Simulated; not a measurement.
# SiGeC2: a trial structure relaxed, part 3 of 3

Where does this trial cell of SiGeC2 go when cell and atoms are let free?

DFT PBE, scalar-relativistic, plane waves, PAW. Earlier steps stand in the parts before.

### Step 4. Final relaxation

The end of the coarse run is made exact in the group found at a tolerance of 0.06 Å and reduced to its primitive cell.

File input.yaml:

```yaml
crystal:
  lattice:
    - [3.1799806055, 0.0, 0.0]
    - [0.0, 3.1799806055, 0.0]
    - [0.0, 0.0, 4.4858730568]
  atoms:
    - { symbol: Si, position: [0.5, 0.5, 0.5] }
    - { symbol: Ge, position: [0.0, 0.0, 0.0] }
    - { symbol: C, position: [0.5, 0.0, 0.2645757574] }
    - { symbol: C, position: [0.0, 0.5, 0.7354242426] }
basis:
  ecutwfc: 420
kpoints:
  mp_grid: { grid: [8, 8, 6] }
hamiltonian:
  xc: pbe
scf:
  occupations: { method: gaussian, width: 0.02 }
output:
  forces: true
  stress: true
  eigenvalues: true
relax:
  adjacent_minimum: "off"
  f_tol: 0.01
  max_steps: 80
  cell: { stress_tol: 0.05 }
```

On the command line:

```console
dft run input.yaml --threads 1 --pin off --max-ram 2560MiB --backend cpu --events-out ev --progress --plain --runs-dir out
```

The log of the run, cut to the lines that bear on the results:

```text
Warning: RAYON_NUM_THREADS=1 ignored (pool sized by the plan → 1); use --threads N
[...]
Pseudopotentials: kind: paw
Pseudopotential: Si, paw, valence charge 4, recommended cutoff 420 eV (normal), Si.paw
Pseudopotential: Ge, paw, valence charge 14, recommended cutoff 420 eV (normal), Ge.paw
Pseudopotential: C, paw, valence charge 4, recommended cutoff 420 eV (normal), C.paw
Functional definition: PBE
[...]
Crystal: 4 atoms, lattice volume = 45.362 Å³
[...]
  cell:  # Å, volume = 45.3153 Å³
    - [3.177996595900091, -2.1465598201822835e-35, 2.060697427374992e-33]
    - [-2.1465598201822835e-35, 3.177996595900091, 0.0]
    - [2.9069444800041726e-33, 0.0, 4.486811001982616]
  atoms:
    - { symbol: Si, position: [0.5, 0.5, 0.5] }
    - { symbol: Ge, position: [-2.555052360643604e-34, 2.5737787947340145e-85, -4.941655285889308e-83] }
    - { symbol: C, position: [0.5, -1.6339628397266085e-69, 0.2644656656929097] }
    - { symbol: C, position: [1.684441926646527e-34, 0.5, 0.7355343343070904] }
```

It took 19 s on 1 thread of Arm Neoverse V1, shared host; peak memory 0.36 GiB.

Step by step:

```csv
step,E - E(step 1) (eV/cell),largest force component (eV/Å),pressure (GPa),volume (Å³)
1,0.0000,0.0092,-0.21,45.36
2,-0.0001,0.0035,-0.08,45.33
3,-0.0001,0.0018,-0.01,45.32
4,-0.0001,0.0017,-0.01,45.32
```

Step 1 is the start. Step 4 repeats the geometry before it on a plane-wave basis chosen anew for that cell, so its energy need not be comparable with the rows above.

|  | before | after | change |
| --- | --- | --- | --- |
| a (Å) | 3.180 | 3.178 | -0.1 % |
| b (Å) | 3.180 | 3.178 | -0.1 % |
| c (Å) | 4.486 | 4.487 | 0.0 % |
| volume (Å³/atom) | 11.34 | 11.33 | -0.1 % |
| shortest distance (Å) | 1.909 | 1.908 | 0.0 % |
| space group (0.01 Å) | P-4m2 | P-4m2 | same |

Forces and stress were held to the start's 8 operations: a distortion of lower symmetry was not tested.

### Step 5. Changing settings: ecutwfc 29.4 Ry

File input.yaml:

```yaml
crystal:
  lattice:
    - [3.1779965959, 0.0, 0.0]
    - [0.0, 3.1779965959, 0.0]
    - [0.0, 0.0, 4.486811002]
  atoms:
    - { symbol: Si, position: [0.5, 0.5, 0.5] }
    - { symbol: Ge, position: [0.0, 0.0, 0.0] }
    - { symbol: C, position: [0.5, 0.0, 0.2644656657] }
    - { symbol: C, position: [0.0, 0.5, 0.7355343343] }
basis:
  ecutwfc: "29.4 Ry"
kpoints:
  mp_grid: { grid: [8, 8, 6] }
hamiltonian:
  xc: pbe
scf:
  occupations: { method: gaussian, width: 0.02 }
output:
  forces: true
  eigenvalues: true
  stress: true
```

On the command line:

```console
dft run input.yaml --threads 1 --pin off --max-ram 2560MiB --backend cpu --events-out ev --progress --plain --runs-dir out
```

The log of the run, cut to the lines that bear on the results:

```text
Warning: basis.ecutwfc = 400.00737781602356 eV is below the records' recommended 420 eV, and the density's cutoff is lower with it unless basis.ecutrho_ratio is high enough to keep the records' density cutoff: compare with a run at a higher cutoff
Warning: RAYON_NUM_THREADS=1 ignored (pool sized by the plan → 1); use --threads N
[...]
[... 3 set-up lines as earlier in the session ...]
[...]
  atom   2  Ge     0.00000000     0.00000000     0.00000000
  atom   3  C     -0.00000000     0.00000000     0.00386447
  atom   4  C     -0.00000000     0.00000000    -0.00386447
[...]
--- Stress (GPa, compression-positive) ---
       -0.002128       0.000000      -0.000000
        0.000000      -0.002128       0.000000
       -0.000000       0.000000       0.000597
  P = ⅓ Tr σ = -0.0012 GPa (-0.012 kbar)
--- Band table (eV; the first three rows and the last of 60) ---
  k-point 0: bands = ["-13.8076", "-13.7190", "-13.7190", "-13.6912", "-13.6722", "-5.1800", "-0.2052", "1.9742", "6.7985", "6.7985", "9.8936", "10.2234", "10.2234", "12.0844", "13.8325", "14.8073", "16.8353"]
[...]
```

It took 4.3 s on 1 thread of Arm Neoverse V1, shared host; peak memory 0.34 GiB.

| run | ending | energy change | pressure (GPa) | gap (eV) | force (eV/Å) | cycles | time |
| --- | --- | --- | --- | --- | --- | --- | --- |
| step 4 | converged | 0 | 0.0 | 1.50 | 0.00 | - | 19 s |
| variant | converged | +2.0 meV/atom | 0.0 | 1.50 | 0.00 | 6 | 4.3 s |

Changing the cutoff moves the energy by +2.0 meV/atom. The lower cutoff gives the higher energy: the smaller basis describes the state less well. The log warns that the cutoff is under what these potentials recommend, so the shift is basis error.

### Step 6. Outcome

What follows sums up all 3 parts. Changes of volume or cell count from the first structure of part 1.

| quantity | value |
| --- | --- |
| symmetry at the end (tolerance 0.02 Å) | space group P-4m2 (No. 115) |
| conventional cell | a = 3.178 Å, b = 3.178 Å, c = 4.487 Å, α = 90.00°, β = 90.00°, γ = 90.00° |
| volume | 11.33 Å³/atom |
| energy over the elements | +0.13 eV/atom |
| gap on the mesh | 1.50 eV |

The space group P-4m2 (No. 115) is kept, and the volume per atom shrinks by 24.6 % from the first guess. With a positive formation energy it can't be a ground state. No finished test with a distortion of lower symmetry is shown, so the end may be a saddle point.
